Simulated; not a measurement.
# Sc2Al: a trial structure relaxed, part 2 of 2

Aim: relax a trial structure of Sc2Al and see where it ends.

DFT PBE, scalar-relativistic, plane waves, PAW. The steps go on from the part before.

### 4 Spin check on a coarse mesh

input.yaml reads:

```yaml
crystal:
  lattice:
    - [4.7940165412, 0.0, 0.0]
    - [-2.3970082706, 4.1517401109, 0.0]
    - [0.0, 0.0, 3.2229640444]
  atoms:
    - { symbol: Sc, position: [0.6666666667, 0.3333333333, 0.209829692], spin: 1.0 }
    - { symbol: Sc, position: [0.3333333333, 0.6666666667, 0.790170308], spin: 1.0 }
    - { symbol: Al, position: [0.0, 0.0, 0.5] }
basis:
  ecutwfc: 420
kpoints:
  mp_grid: { grid: [6, 6, 6] }
hamiltonian:
  xc: pbe
scf:
  occupations: { method: gaussian, width: 0.1 }
  lower_state_search: "off"
output:
  forces: true
  stress: true
  eigenvalues: true
  populations: true
magnetization:
  spin_polarized: true
```

Launch:

```sh
> dft run input.yaml --threads 1 --pin off --max-ram 2560MiB --backend cpu --events-out ev --progress --plain --runs-dir out
```

Standard output, cut to the lines that bear on the results:

```text
[...]
SCF converged after 17 iterations
Magnetization: -0.0000 μB (12.5000 up, 12.5000 down)
Absolute magnetization: 0.0000 μB (∫|ρ↑−ρ↓|, with the PAW one-centre terms)
Spin contamination: 0.0000 ħ² per cell (⟨S²⟩ above its minimum at these occupations)
Per-site moments (μB) at R_I (Å): [(-7.92934666972653e-6, 1.2051411642338616), (-7.929346669681024e-6, 1.2051411642338616), (1.5155389301393265e-6, 1.2051411642338616)]
Free energy (F): -4809.809838 eV
[...]
E sigma→0 (E₀):  -4809.802564 eV
Entropy (-TS):   -0.014547 eV (-4.849 meV/atom)
Fermi energy:    9.093842 eV
[...]
--- Forces (eV/Å), atoms counted from 1 ---
  atom   1  Sc     0.00000000    -0.00000000     0.02633658
  atom   2  Sc     0.00000000     0.00000000    -0.02633658
  atom   3  Al    -0.00000000     0.00000000     0.00000000
[...]
--- Stress (GPa, compression-positive) ---
        0.111923       0.000000      -0.000000
        0.000000       0.111923       0.000000
       -0.000000       0.000000       0.118485
  P = ⅓ Tr σ = 0.1141 GPa (1.141 kbar)
--- Band table (eV; the first three rows and the last of 68) ---
  k-point 0 ↑: bands = ["-40.3719", "-40.2897", "-19.1208", "-19.1208", "-18.8735", "-18.8727", "-18.8727", "-18.7572", "1.9149", "7.5912", "7.5912", "8.3232", "9.5328", "9.8812", "9.8812", "11.2192", "11.2192", "12.3557"]
[...]
--- Löwdin populations: 3 sites ---
  site symbol       q [e]    m [muB]
     0     Sc     10.5223    -0.0000
     1     Sc     10.5223    -0.0000
     2     Al      3.7577     0.0000
  spilling = 0.007906 (of n_electrons = 25.000000)
```

Wall time 2.7 s (1 thread of AMD EPYC 9R45 (Zen 5), shared host); peak memory 0.43 GiB.

By site:

```csv
atom,Löwdin electrons
Sc1,10.52
Sc2,10.52
Al3,3.76
```

The Löwdin counts miss 0.20 of the 25 electrons, which the atomic orbitals do not span, so they are no charges.

The same cell is solved with trial moments on Sc. The largest site moment that stays is 0.00 μB and the cell's total 0.00 μB. The workflow keeps spin only above 0.25 μB on a site, so the next run goes without spin.

### 5 Full relaxation

The end of the coarse run is made exact in the group found at a tolerance of 0.06 Å and reduced to its primitive cell.

input.yaml reads:

```yaml
crystal:
  lattice:
    - [4.7940165412, 0.0, 0.0]
    - [-2.3970082706, 4.1517401109, 0.0]
    - [0.0, 0.0, 3.2229640444]
  atoms:
    - { symbol: Sc, position: [0.6666666667, 0.3333333333, 0.209829692] }
    - { symbol: Sc, position: [0.3333333333, 0.6666666667, 0.790170308] }
    - { symbol: Al, position: [0.0, 0.0, 0.5] }
basis:
  ecutwfc: 420
kpoints:
  mp_grid: { grid: [12, 12, 14] }
hamiltonian:
  xc: pbe
scf:
  occupations: { method: gaussian, width: 0.1 }
output:
  forces: true
  stress: true
  eigenvalues: true
relax:
  adjacent_minimum: "off"
  f_tol: 0.01
  max_steps: 80
  cell: { stress_tol: 0.05 }
```

Launch:

```sh
> dft run input.yaml --threads 1 --pin off --max-ram 2560MiB --backend cpu --events-out ev --progress --plain --runs-dir out
```

Standard output, cut to the lines that bear on the results:

```text
Warning: RAYON_NUM_THREADS=1 ignored (pool sized by the plan → 1); use --threads N
[...]
[... 4 set-up lines as earlier in the session ...]
[...]
Crystal: 3 atoms, lattice volume = 64.148 Å³
Basis set: ecut = 420 eV, 1247 PW (Γ), exchange–correlation on 72×72×48 points (8 copies of the dense FFT grid, shifted against one another)
Bands: 17, of which v1, the nominal top of the filled ones, is band 13 counted from 1 (12 counted from 0)
[... 1 set-up line as earlier in the session ...]
Space group: P-3m1 (ITA 164), of the structure as read, at distance tolerance 4.0e-5 Å
k-points: 224 of 2016
[...]
SCF iter   1: F=—  HF=-4809.793962 eV  |F-HF|=—  |Δ(HF+E_count)|=         —  Δρ=3.11e-3  dr2=1.20e-2  ethr=1.77e-3  ⟨swp⟩=4.4  Hψ=16514  notcnv=0
[...]
        0.000000       0.000000       0.027225
  P = ⅓ Tr σ = 0.0233 GPa (0.233 kbar)
--- Band table (eV; the first three rows and the last of 224) ---
  k-point 0: bands = ["-40.3557", "-40.2728", "-19.1084", "-19.1084", "-18.8590", "-18.8590", "-18.8572", "-18.7400", "1.9189", "7.6020", "7.6020", "8.3302", "9.5542", "9.8920", "9.8920", "11.2191", "11.2191"]
[...]
--- Relaxed structure (3 steps of the walk, 3 accepted, 1 SCFs on fresh bases) ---
  F+E_penalty+E_count = -4809.79171161 eV   max|allowed force component| = 8.904e-4 eV/Å   (the final SCF, on the basis selected at the relaxed cell)
  cell:  # Å, volume = 64.1412 Å³
    - [4.788729300856186, 3.690327817724196e-33, 6.115022309002777e-19]
    - [-2.394364650428093, 4.147161226388352, -3.0575111545013854e-19]
    - [4.1110615416335125e-19, -1.9640983849279535e-33, 3.2297254158455213]
  atoms:
    - { symbol: Sc, position: [0.6666666666666667, 0.3333333333333333, 0.2091925313588103] }
    - { symbol: Sc, position: [0.3333333333333333, 0.6666666666666666, 0.7908074686411896] }
    - { symbol: Al, position: [-7.222237291452134e-35, 1.9328541496615942e-36, 0.5] }
```

Wall time 16 s (1 thread of AMD EPYC 9R45 (Zen 5), shared host); peak memory 0.58 GiB.

Relaxation path:

| step | energy from step 1 (eV/cell) | largest force component (eV/Å) | pressure (GPa) | volume (Å³) |
| --- | --- | --- | --- | --- |
| 1 | 0.0000 | 0.0149 | 0.00 | 64.15 |
| 2 | 0.0000 | 0.0272 | -0.04 | 64.17 |
| 3 | -0.0002 | 0.0009 | 0.02 | 64.14 |
| 4 | -0.0002 | 0.0009 | 0.02 | 64.14 |

Step 1 is the start. Step 4 repeats the geometry before it on a plane-wave basis chosen anew for that cell, so its energy need not be comparable with the rows above.

|  | before | after | change |
| --- | --- | --- | --- |
| a (Å) | 4.794 | 4.789 | -0.1 % |
| b (Å) | 4.794 | 4.789 | -0.1 % |
| c (Å) | 3.223 | 3.230 | +0.2 % |
| volume (Å³/atom) | 21.38 | 21.38 | 0.0 % |
| shortest distance (Å) | 2.922 | 2.920 | -0.1 % |
| space group (0.01 Å) | P-3m1 | P-3m1 | same |

The run keeps the 12 symmetry operations of the start, so it could not have lowered the symmetry.

### 6 Changed: xc rpbe, hubbard.sites [{species: Sc, l: d, u_eff: 4.0}], hubbard.double_counting amf, pseudopotentials.kind nc, pseudopotentials.accuracy standard, ecutwfc left out

input.yaml reads:

```yaml
crystal:
  lattice:
    - [4.7887293009, 0.0, 0.0]
    - [-2.3943646504, 4.1471612264, 0.0]
    - [0.0, 0.0, 3.2297254158]
  atoms:
    - { symbol: Sc, position: [0.6666666667, 0.3333333333, 0.2091925314] }
    - { symbol: Sc, position: [0.3333333333, 0.6666666667, 0.7908074686] }
    - { symbol: Al, position: [0.0, 0.0, 0.5] }
kpoints:
  mp_grid: { grid: [12, 12, 14] }
hamiltonian:
  xc: rpbe
  hubbard: { sites: [{ species: Sc, l: d, u_eff: 4.0 }], double_counting: amf }
  pseudopotentials: { kind: nc, accuracy: standard }
scf:
  occupations: { method: gaussian, width: 0.1 }
output:
  forces: true
  eigenvalues: true
  stress: true
```

Launch:

```sh
> dft run input.yaml --threads 1 --pin off --max-ram 2560MiB --backend cpu --events-out ev --progress --plain --runs-dir out
```

Standard output, cut to the lines that bear on the results:

```text
Warning: RAYON_NUM_THREADS=1 ignored (pool sized by the plan → 1); use --threads N
[...]
Pseudopotentials: kind: nc
Pseudopotential: Sc, nc, valence charge 11, recommended cutoff 1061.244064 eV (normal), Sc.nc.paw (PseudoDojo's, or run here from an input of PseudoDojo's; its table is named by hamiltonian.pseudopotentials.accuracy)
Pseudopotential: Al, nc, valence charge 3, recommended cutoff 544.227725 eV (normal), Al.nc.paw (PseudoDojo's, or run here from an input of PseudoDojo's; its table is named by hamiltonian.pseudopotentials.accuracy)
Functional definition: RPBE
[...]
Crystal: 3 atoms, lattice volume = 64.141 Å³
Basis set: ecut = 1061.244064 eV, 5051 PW (Γ), exchange–correlation on 108×108×72 points (8 copies of the dense FFT grid, shifted against one another)
Bands: 17, of which v1, the nominal top of the filled ones, is band 13 counted from 1 (12 counted from 0)
[... 1 set-up line as earlier in the session ...]
[...]
SCF converged after 9 iterations
Free energy (F): -2698.857905 eV
[...]
E sigma→0 (E₀):  -2698.849228 eV
Entropy (-TS):   -0.017352 eV (-5.784 meV/atom)
Fermi energy:    9.150232 eV
[...]
DFT+U double counting: amf (around mean field; hamiltonian.hubbard.double_counting)
--- Forces (eV/Å), atoms counted from 1 ---
  atom   1  Sc    -0.00000000    -0.00000000    -0.07382232
  atom   2  Sc    -0.00000000     0.00000000     0.07382232
  atom   3  Al    -0.00000000    -0.00000000     0.00000000
[...]
--- Stress (GPa, compression-positive) ---
        1.537763      -0.000000      -0.000000
       -0.000000       1.537763      -0.000000
       -0.000000      -0.000000       1.647145
  P = ⅓ Tr σ = 1.5742 GPa (15.742 kbar)
--- Band table (eV; the first three rows and the last of 224) ---
  k-point 0: bands = ["-40.4008", "-40.3197", "-19.1352", "-19.1352", "-18.8909", "-18.8909", "-18.8662", "-18.7511", "1.9695", "7.6691", "7.6691", "8.3242", "9.5760", "10.0005", "10.0005", "11.3017", "11.3017"]
[...]
Occupation matrices written to <dir>
```

Wall time 17 s (1 thread of AMD EPYC 9R45 (Zen 5), shared host); peak memory 1.7 GiB.

```csv
run,ending,energy change,pressure (GPa),gap (eV),force (eV/Å),cycles,time
step 5,converged,-,0.0,0.00,0.00,-,16 s
variant,converged,not comparable,1.6,0.00,0.07,9,17 s
```

Total energies don't compare across a change of functional and potentials; the pressure goes from 0.0 to 1.6 GPa and the largest force goes from 0.00 to 0.07 eV/Å. The Hubbard U and cutoff changed too.

### 7 What came out

The summary covers parts 1 to 2. Changes of volume or cell count from the first structure of part 1.

| quantity | value |
| --- | --- |
| symmetry at the end (tolerance 0.05 Å) | space group P-3m1 (No. 164) |
| conventional cell | a = 4.789 Å, b = 4.789 Å, c = 3.230 Å, α = 90.00°, β = 90.00°, γ = 120.00° |
| volume | 21.38 Å³/atom |
| energy over the elements | -0.22 eV/atom |
| gap on the mesh | none (metal) |

What this shows: The space group P-3m1 (No. 164) is kept, and the volume per atom grows by 22.1 % from the first guess. A negative formation energy is needed for stability but isn't enough; other structures and compounds were not set against it here. No finished test with a distortion of lower symmetry is shown, so the end may be a saddle point. Other magnetic orders were not searched.
